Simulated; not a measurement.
**In16BiP15: relaxing cell and atoms and phonons**

Aim: for In16BiP15, 2 runs in a chain (relaxing cell and atoms and phonons).

Program: an electronic-structure code. Level of theory: DFT r2SCAN, scalar-relativistic, plane waves, PAW. These are calculated values, not measurements.

## (1) The starting structure

Symmetry: I-43m, No. 217, cubic system. The conventional cell has a = 11.760 Å, b = 11.760 Å, c = 11.760 Å, α = 90.00°, β = 90.00°, γ = 90.00°. In (site symmetry 3m) is surrounded by 1 Bi at 2.55 Å and 3 P at 2.55 Å. Around Bi (site symmetry -43m) lie 4 In at 2.55 Å. P (site symmetry m) is surrounded by 4 In at 2.55 Å. Around P (site symmetry -42m) lie 4 In at 2.55 Å. In (site symmetry m) is surrounded by 4 P at 2.55 Å.

As a file:

```cif
data_structure
_symmetry_space_group_name_H-M 'P 1'
_symmetry_Int_Tables_number 1
_cell_length_a 10.1845
_cell_length_b 10.1845
_cell_length_c 10.1845
_cell_angle_alpha 109.471
_cell_angle_beta 109.471
_cell_angle_gamma 109.471
_cell_volume 813.19
loop_
_atom_site_label
_atom_site_type_symbol
_atom_site_fract_x
_atom_site_fract_y
_atom_site_fract_z
_atom_site_occupancy
In1 In 0.00000 0.00000 0.00000 1
Bi1 Bi 0.00000 0.00000 0.75000 1
P1 P 0.00000 0.25000 0.50000 1
In2 In 0.00000 0.25000 0.75000 1
P2 P 0.00000 0.50000 0.25000 1
In3 In 0.00000 0.50000 0.50000 1
P3 P 0.00000 0.75000 0.00000 1
In4 In 0.00000 0.75000 0.25000 1
P4 P 0.25000 0.00000 0.50000 1
In5 In 0.25000 0.00000 0.75000 1
P5 P 0.25000 0.25000 0.25000 1
In6 In 0.25000 0.25000 0.50000 1
P6 P 0.25000 0.50000 0.00000 1
In7 In 0.25000 0.50000 0.25000 1
In8 In 0.25000 0.75000 0.00000 1
P7 P 0.25000 0.75000 0.75000 1
P8 P 0.50000 0.00000 0.25000 1
In9 In 0.50000 0.00000 0.50000 1
P9 P 0.50000 0.25000 0.00000 1
In10 In 0.50000 0.25000 0.25000 1
In11 In 0.50000 0.50000 0.00000 1
P10 P 0.50000 0.50000 0.75000 1
P11 P 0.50000 0.75000 0.50000 1
In12 In 0.50000 0.75000 0.75000 1
P12 P 0.75000 0.00000 0.00000 1
In13 In 0.75000 0.00000 0.25000 1
In14 In 0.75000 0.25000 0.00000 1
P13 P 0.75000 0.25000 0.75000 1
P14 P 0.75000 0.50000 0.50000 1
In15 In 0.75000 0.50000 0.75000 1
P15 P 0.75000 0.75000 0.25000 1
In16 In 0.75000 0.75000 0.50000 1
```

## (2) Relaxing cell and atoms: In16BiP15, no spin

Input file input.yaml:

```yaml
crystal:
  lattice:
    - [-5.88, 5.88, 5.88]
    - [5.88, -5.88, 5.88]
    - [5.88, 5.88, -5.88]
  atoms:
    - { symbol: In, position: [0.0, 0.0, 0.0] }
    - { symbol: Bi, position: [0.0, 0.0, 0.75] }
    - { symbol: P, position: [0.0, 0.25, 0.5] }
    - { symbol: In, position: [0.0, 0.25, 0.75] }
    - { symbol: P, position: [0.0, 0.5, 0.25] }
    - { symbol: In, position: [0.0, 0.5, 0.5] }
    - { symbol: P, position: [0.0, 0.75, 0.0] }
    - { symbol: In, position: [0.0, 0.75, 0.25] }
    - { symbol: P, position: [0.25, 0.0, 0.5] }
    - { symbol: In, position: [0.25, 0.0, 0.75] }
    - { symbol: P, position: [0.25, 0.25, 0.25] }
    - { symbol: In, position: [0.25, 0.25, 0.5] }
    - { symbol: P, position: [0.25, 0.5, 0.0] }
    - { symbol: In, position: [0.25, 0.5, 0.25] }
    - { symbol: In, position: [0.25, 0.75, 0.0] }
    - { symbol: P, position: [0.25, 0.75, 0.75] }
    - { symbol: P, position: [0.5, 0.0, 0.25] }
    - { symbol: In, position: [0.5, 0.0, 0.5] }
    - { symbol: P, position: [0.5, 0.25, 0.0] }
    - { symbol: In, position: [0.5, 0.25, 0.25] }
    - { symbol: In, position: [0.5, 0.5, 0.0] }
    - { symbol: P, position: [0.5, 0.5, 0.75] }
    - { symbol: P, position: [0.5, 0.75, 0.5] }
    - { symbol: In, position: [0.5, 0.75, 0.75] }
    - { symbol: P, position: [0.75, 0.0, 0.0] }
    - { symbol: In, position: [0.75, 0.0, 0.25] }
    - { symbol: In, position: [0.75, 0.25, 0.0] }
    - { symbol: P, position: [0.75, 0.25, 0.75] }
    - { symbol: P, position: [0.75, 0.5, 0.5] }
    - { symbol: In, position: [0.75, 0.5, 0.75] }
    - { symbol: P, position: [0.75, 0.75, 0.25] }
    - { symbol: In, position: [0.75, 0.75, 0.5] }
scf:
  occupations: { method: gaussian, width: 0.01 }
output:
  forces: true
  stress: true
hamiltonian:
  xc: r2scan
kpoints:
  mp_grid: { grid: [3, 3, 3], shift: [0.5, 0.5, 0.5] }
relax:
  f_tol: 0.002
  cell: { stress_tol: 0.03 }
```

Started as:

```sh
dft run input.yaml --threads 8 --pin off --max-ram 14336MiB --backend cpu --events-out ev --progress --plain --runs-dir out
```

What it wrote:

```text
Warning: RAYON_NUM_THREADS=8 ignored (pool sized by the plan → 8); use --threads N
Engine: dft, x86_64-unknown-linux-gnu
Pseudopotentials: kind: paw
Pseudopotential: In, paw, valence charge 13, recommended cutoff 500 eV (meta_gga), In.paw
Pseudopotential: Bi, paw, valence charge 15, recommended cutoff 500 eV (meta_gga), Bi.paw
Pseudopotential: P, paw, valence charge 5, recommended cutoff 500 eV (meta_gga), P.paw
Functional definition: r2SCAN
  parameter k0 = 0.174
  parameter k1 = 0.065
  parameter a1 = 4.9479
  exchange = r2scan_x(k0 = k0, k1 = k1, a1 = a1)
  correlation = r2scan_c
Crystal: 32 atoms, lattice volume = 813.190 Å³
Basis set: ecut = 500 eV, 20785 PW (Γ), exchange–correlation on 300×300×300 points (64 copies of the dense FFT grid, shifted against one another)
Bands: 181, of which v1, the nominal top of the filled ones, is band 149 counted from 1 (148 counted from 0)
Symmetry: 24 space group operations
Space group: I-43m (ITA 217), of the structure as read, at distance tolerance 9.3e-5 Å
k-points: 4 of 27 (time reversal used)
Non-local potential: In, projectors of the file, l = 0: 2, l = 1: 2, l = 2: 2, l = 3: 2
Non-local potential: Bi, projectors of the file, l = 0: 2, l = 1: 2, l = 2: 2, l = 3: 2
Non-local potential: P, projectors of the file, l = 0: 2, l = 1: 2, l = 2: 2
PAW form: soft (Blöchl's): semilocal exchange-correlation on the pseudo side does not see the compensation charge
PAW frozen core: In, regenerated for the run's functional (the file was generated under x = pbe(κ = 0.804, μ = 0.2195149727645171), c = pbe(β = 0.06672455060314922))
PAW frozen core: Bi, regenerated for the run's functional (the file was generated under x = pbe(κ = 0.804, μ = 0.2195149727645171), c = pbe(β = 0.06672455060314922))
PAW frozen core: P, regenerated for the run's functional (the file was generated under x = pbe(κ = 0.804, μ = 0.2195149727645171), c = pbe(β = 0.06672455060314922))
PAW one-centre angular grid: In, 590 points (default); XC on 289 of its mesh's 2783 points in the sphere
PAW one-centre angular grid: Bi, 590 points (default); XC on 160 Gauss nodes
PAW one-centre angular grid: P, 302 points (default); XC on 160 Gauss nodes
Initial density: superposition of atomic densities (neutral atoms: chi_scale 0, normalization atom), corrected by the library's trained network
Initial wavefunctions: pseudopotential atomic-orbital guess
Functional: x = r2scan, c = r2scan; τ floored in thin density (d = 2e-4 eV/Å³)
SCF iter   1: F=—  HF=-113596.865092 eV  |F-HF|=—  |Δ(HF+E_count)|=         —  Δρ=6.53e-3  dr2=2.73e-1  dr2_τ=1.86e-1  ethr=1.77e-3  ⟨swp⟩=8.0  Hψ=3073  notcnv=0  defer=11
preconditioner: auto → Resta (q_TF=auto, 2.308 Å⁻¹)  ε∞=3.5  [insulator: Δε(μ)=1.953 eV  Ē_g=14.084 eV  σ=0.010 eV  W_gap=1.00  n_scr=176 (ndim 8)  ℏωp=22.1 eV  f_vac=0.022  D(μ)=0.00/eV (n_scr^D=0)  ε∞_Penn≈3.5]
SCF iter   2: F=—  HF=-113597.018169 eV  |F-HF|=—  |Δ(HF+E_count)|=   1.53e-1  Δρ=2.51e-3  dr2=3.25e-2  dr2_τ=1.41e-3  ethr=9.15e-5  ⟨swp⟩=3.0  Hψ=1454  notcnv=0  defer=107
SCF iter   3: F=—  HF=-113597.020286 eV  |F-HF|=—  |Δ(HF+E_count)|=   2.12e-3  Δρ=8.36e-4  dr2=4.71e-3  dr2_τ=1.33e-4  ethr=1.09e-5  ⟨swp⟩=3.8  Hψ=1244  notcnv=0  defer=75
automatic band count: iteration 3 solves 173 bands in place of 181: the levels show a gap, and the empty bands left out lie too high to hold charge; the band table lists the bands solved (type scf.n_extra_bands for more)
SCF iter   4: F=—  HF=-113597.021386 eV  |F-HF|=—  |Δ(HF+E_count)|=   1.10e-3  Δρ=9.53e-5  dr2=1.14e-4  dr2_τ=3.23e-6  ethr=1.58e-6  ⟨swp⟩=2.0  Hψ=820  notcnv=0  defer=75
SCF iter   5: F=—  HF=-113597.021399 eV  |F-HF|=—  |Δ(HF+E_count)|=   1.21e-5  Δρ=2.97e-5  dr2=1.10e-5  dr2_τ=4.54e-7  ethr=3.82e-8  ⟨swp⟩=3.0  Hψ=1249  notcnv=0  defer=75
SCF iter   6: F=—  HF=-113597.021839 eV  |F-HF|=—  |Δ(HF+E_count)|=   4.41e-4  Δρ=7.45e-6  dr2=4.74e-7  dr2_τ=3.03e-8  ethr=3.69e-9  ⟨swp⟩=2.8  Hψ=1226  notcnv=0  defer=75
SCF iter   7: F=-113597.021840 eV  HF=-113597.021840 eV  |F-HF|=2.28e-8  |Δ(HF+E_count)|=   2.06e-7  Δρ=1.84e-6  dr2=5.60e-8  dr2_τ=3.32e-9  ethr=3.36e-11  ⟨swp⟩=5.0  Hψ=2672  notcnv=0
SCF 1 converged in 7 iterations: F = -113597.021840 eV  dr2 = 5.60e-8
relax step   1: F+E_penalty+E_count = -113597.02183967 eV  Δ(F+E_penalty+E_count) = +0.000e0 eV  max|allowed force component| = 1.779e0 eV/Å  Δτ_max = 0.0000 Å  P = +3.369 GPa  Ω = 813.190 Å³  (7 SCF iters, dr2 threshold 1.00e-7 eV, accepted)
[... 15 lines left out ...]
relax step   2: F+E_penalty+E_count = -113598.52895079 eV  Δ(F+E_penalty+E_count) = -1.507e0 eV  max|allowed force component| = 1.384e-1 eV/Å  Δτ_max = 0.1980 Å  P = +0.336 GPa  Ω = 841.596 Å³  energy of the carried Pulay correction = -2.824e-3 eV  (7 SCF iters, dr2 threshold 3.20e-6 eV, accepted)
[... 13 lines left out ...]
relax step   3: F+E_penalty+E_count = -113598.54635996 eV  Δ(F+E_penalty+E_count) = -1.741e-2 eV  max|allowed force component| = 1.331e-1 eV/Å  Δτ_max = 0.0608 Å  P = -0.682 GPa  Ω = 854.548 Å³  energy of the carried Pulay correction = -4.080e-3 eV  (7 SCF iters, dr2 threshold 1.20e-6 eV, accepted)
[... 11 lines left out ...]
relax step   4: F+E_penalty+E_count = -113598.60259874 eV  Δ(F+E_penalty+E_count) = -5.624e-2 eV  max|allowed force component| = 2.320e-2 eV/Å  Δτ_max = 0.0257 Å  P = -0.032 GPa  Ω = 845.702 Å³  energy of the carried Pulay correction = -3.224e-3 eV  (6 SCF iters, dr2 threshold 1.16e-6 eV, accepted)
[... 11 lines left out ...]
relax step   5: F+E_penalty+E_count = -113598.60337228 eV  Δ(F+E_penalty+E_count) = -7.735e-4 eV  max|allowed force component| = 3.835e-3 eV/Å  Δτ_max = 0.0029 Å  P = +0.009 GPa  Ω = 845.115 Å³  energy of the carried Pulay correction = -3.167e-3 eV  (6 SCF iters, dr2 threshold 3.36e-8 eV, accepted)
[... 9 lines left out ...]
relax step   6: F+E_penalty+E_count = -113598.60337791 eV  Δ(F+E_penalty+E_count) = -5.630e-6 eV  max|allowed force component| = 9.077e-4 eV/Å  Δτ_max = 0.0004 Å  P = -0.001 GPa  Ω = 845.231 Å³  energy of the carried Pulay correction = -3.179e-3 eV  (5 SCF iters, dr2 threshold 9.19e-10 eV, accepted)
[... 10 lines left out ...]
relax step   7: F+E_penalty+E_count = -113598.60687504 eV  Δ(F+E_penalty+E_count) = -3.497e-3 eV  max|allowed force component| = 9.132e-4 eV/Å  Δτ_max = 0.0000 Å  P = +0.002 GPa  Ω = 845.231 Å³  stress off target by 1.79e-3 GPa  SCF on the basis re-selected at this cell (its energy is not comparable with the rows above)  (5 SCF iters)
basis re-selected at this cell: Δ(F+E_penalty+E_count) = -3.497e-3 eV, ΔP = +0.003 GPa vs the last step (what re-selecting the basis moved, of the pressure what is left beyond the Pulay correction that the steps carried, after the strain that the cell walked since its last selection, with what the two solves' SCF thresholds leave and, on support functions, any second-order correction that the steps lacked; it is no measure of the basis error at this ecutwfc). The dense FFT grid was sized anew with the basis: this SCF ran on 80×80×80 points, the steps before it on 75×75×75, so part of this shift can come from that change (see relax.cell in the input reference). This SCF's stress stands 1.79e-3 GPa from its target on what of the cell is left free (relax.cell.stress_tol is 3.00e-2 GPa) and its largest allowed force component is 9.13e-4 eV/Å (relax.f_tol is 2.00e-3 eV/Å): within both
SCF converged after 5 iterations
Free energy (F): -113598.606875 eV
Harris-Foulkes:  -113598.606875 eV  (|F-HF|=4.95e-10)
Internal energy: -113598.606875 eV  (E = F + TS)
E sigma→0 (E₀):  -113598.606875 eV
Fermi energy:    7.342212 eV
--- Per-component energies (eV) ---
  E_band       = -1199.799615
  E_kinetic    = 5233.265140
  E_local      = -24409.261019  (includes V_loc(G=0)·N_el)
  E_nonlocal   = 6948.825837
  E_hartree    = 9562.361423
  E_xc         = -4221.005572
  E_vxc        = -2823.950916  (∫ρ·V_xc dr)
  E_paw        = -86294.108997  (= ΣΔE_a)
  E_vpaw       = -5444.843435  (= ΣTr[D̂ρ^β])
  E_aug_tail   = -0.000115  (compensation charges beyond the density's cutoff)
  E_vtau       = 171.442581  (kinetic-family band-sum trace: ∫τ·v_τ [+ j·A + Jᵃ·Aᵃ] dr)
  E_ewald      = -20433.645220
  E_core_change = 14.961648  (= ΣΔE_core)
  E_smearing   = -0.000000  (= −TS)
  E_closure    = -0.000000  (closes the sum)
  Σ components = -113598.606875   (vs F -113598.606875, Δ=0.00e0)
--- Forces (eV/Å), atoms counted from 1 ---
  atom   1  In    -0.00029285    -0.00029285     0.00029285
  atom   2  Bi     0.00000000    -0.00000000     0.00000000
  atom   3  P      0.00091324    -0.00057025     0.00057025
  atom   4  In    -0.00029285     0.00029285    -0.00029285
  atom   5  P      0.00000000     0.00000000     0.00000000
  atom   6  In    -0.00018162     0.00049378    -0.00049378
  atom   7  P      0.00091324     0.00057025    -0.00057025
  atom   8  In    -0.00018162    -0.00049378     0.00049378
  atom   9  P     -0.00057025     0.00091324     0.00057025
  atom  10  In     0.00029285    -0.00029285    -0.00029285
  atom  11  P      0.00057025     0.00057025    -0.00091324
  atom  12  In    -0.00049378    -0.00049378     0.00018162
  atom  13  P      0.00057025    -0.00091324     0.00057025
  atom  14  In     0.00018162     0.00049378     0.00049378
  atom  15  In    -0.00049378     0.00018162    -0.00049378
  atom  16  P     -0.00057025     0.00057025     0.00091324
  atom  17  P      0.00000000    -0.00000000    -0.00000000
  atom  18  In     0.00049378    -0.00018162    -0.00049378
  atom  19  P     -0.00091324     0.00057025     0.00057025
  atom  20  In     0.00049378     0.00018162     0.00049378
  atom  21  In     0.00049378     0.00049378     0.00018162
  atom  22  P      0.00000000    -0.00000000     0.00000000
  atom  23  P     -0.00091324    -0.00057025    -0.00057025
  atom  24  In     0.00049378    -0.00049378    -0.00018162
  atom  25  P      0.00057025     0.00091324    -0.00057025
  atom  26  In    -0.00049378    -0.00018162     0.00049378
  atom  27  In     0.00018162    -0.00049378    -0.00049378
  atom  28  P      0.00057025    -0.00057025     0.00091324
  atom  29  P     -0.00057025    -0.00091324    -0.00057025
  atom  30  In    -0.00049378     0.00049378    -0.00018162
  atom  31  P     -0.00057025    -0.00057025    -0.00091324
  atom  32  In     0.00029285     0.00029285     0.00029285
  max |Σ_I F_I| component: 6.72e-18 eV/Å
--- Stress (GPa, compression-positive) ---
        0.001791      -0.000000       0.000000
       -0.000000       0.001791      -0.000000
        0.000000      -0.000000       0.001791
  P = ⅓ Tr σ = 0.0018 GPa (0.018 kbar)
--- Relaxed structure (6 steps of the walk, 6 accepted, 1 SCFs on fresh bases) ---
  F+E_penalty+E_count = -113598.60687504 eV   max|allowed force component| = 9.132e-4 eV/Å   (the final SCF, on the basis selected at the relaxed cell)
  cell:  # Å, volume = 845.2309 Å³
    - [-5.956234456794861, 5.956234456794861, 5.956234456794861]
    - [5.956234456794861, -5.956234456794861, 5.956234456794861]
    - [5.956234456794861, 5.956234456794861, -5.956234456794861]
  atoms:
    - { symbol: In, position: [0.0, 0.0, 0.022688096453653304] }
    - { symbol: Bi, position: [0.0, 0.0, 0.7500000000000001] }
    - { symbol: P, position: [0.0, 0.25323902017655564, 0.4964592968989744] }
    - { symbol: In, position: [0.0, 0.2726880964536532, 0.7500000000000001] }
    - { symbol: P, position: [0.0, 0.5, 0.25000000000000006] }
    - { symbol: In, position: [4.336808689942018e-19, 0.5019251756194592, 0.4981722187336457] }
    - { symbol: P, position: [0.0, 0.7464592968989745, 0.0032390201765555293] }
    - { symbol: In, position: [0.0, 0.7481722187336458, 0.25192517561945904] }
    - { symbol: P, position: [0.25323902017655564, 0.0, 0.4964592968989744] }
    - { symbol: In, position: [0.2726880964536532, 0.0, 0.7500000000000001] }
    - { symbol: P, position: [0.25354070310102567, 0.25354070310102567, 0.2567797232775813] }
    - { symbol: In, position: [0.25182778126635436, 0.25182778126635436, 0.5037529568858135] }
    - { symbol: P, position: [0.25354070310102567, 0.5067797232775814, 0.0035407031010256385] }
    - { symbol: In, position: [0.24624704311418663, 0.49807482438054096, 0.2480748243805409] }
    - { symbol: In, position: [0.25182778126635424, 0.7537529568858135, 0.0018277812663542448] }
    - { symbol: P, position: [0.25323902017655564, 0.7464592968989745, 0.7500000000000001] }
    - { symbol: P, position: [0.5, 0.0, 0.25000000000000006] }
    - { symbol: In, position: [0.5019251756194592, 4.336808689942018e-19, 0.4981722187336457] }
    - { symbol: P, position: [0.5067797232775814, 0.25354070310102567, 0.0035407031010256385] }
    - { symbol: In, position: [0.49807482438054096, 0.24624704311418663, 0.2480748243805409] }
    - { symbol: In, position: [0.498074824380541, 0.498074824380541, -0.003752956885813429] }
    - { symbol: P, position: [0.5, 0.5, 0.7500000000000001] }
    - { symbol: P, position: [0.49322027672241886, 0.7467609798234445, 0.49676097982344436] }
    - { symbol: In, position: [0.5019251756194592, 0.7481722187336457, 0.75] }
    - { symbol: P, position: [0.7464592968989745, 0.0, 0.0032390201765555293] }
    - { symbol: In, position: [0.7481722187336458, 0.0, 0.25192517561945904] }
    - { symbol: In, position: [0.7537529568858135, 0.25182778126635424, 0.0018277812663542448] }
    - { symbol: P, position: [0.7464592968989745, 0.25323902017655564, 0.7500000000000001] }
    - { symbol: P, position: [0.7467609798234445, 0.49322027672241886, 0.49676097982344436] }
    - { symbol: In, position: [0.7481722187336457, 0.5019251756194592, 0.75] }
    - { symbol: P, position: [0.7467609798234445, 0.7467609798234445, 0.24322027672241872] }
    - { symbol: In, position: [0.7273119035463468, 0.7273119035463468, 0.4773119035463467] }
```

Wall time 3.2 min (8 threads of Intel Xeon Platinum 8259CL at 2.50GHz (Skylake/Cascade Lake), shared host); peak memory 4.9 GiB.

Step by step:

| step | energy from step 1 (eV/cell) | largest force component (eV/Å) | pressure (GPa) | volume (Å³) |
| --- | --- | --- | --- | --- |
| 1 | 0.0000 | 1.7785 | 3.37 | 813.19 |
| 2 | -1.5071 | 0.1384 | 0.34 | 841.60 |
| 3 | -1.5245 | 0.1331 | -0.68 | 854.55 |
| 4 | -1.5808 | 0.0232 | -0.03 | 845.70 |
| 5 | -1.5815 | 0.0038 | 0.01 | 845.11 |
| 6 | -1.5815 | 0.0009 | 0.00 | 845.23 |
| 7 | -1.5850 | 0.0009 | 0.00 | 845.23 |

Step 1 is the start. Step 7 repeats the geometry before it on a plane-wave basis chosen anew for that cell, so its energy need not be comparable with the rows above.

|  | before | after | change |
| --- | --- | --- | --- |
| a (Å) | 10.184 | 10.317 | +1.3 % |
| b (Å) | 10.184 | 10.317 | +1.3 % |
| c (Å) | 10.184 | 10.317 | +1.3 % |
| volume (Å³/atom) | 25.41 | 26.41 | +3.9 % |
| shortest distance (Å) | 2.546 | 2.554 | +0.3 % |
| space group (0.01 Å) | I-43m | I-43m | same |

The run keeps the 24 symmetry operations of the start, so it could not have lowered the symmetry.

(Part 1 of 2 ends here.)
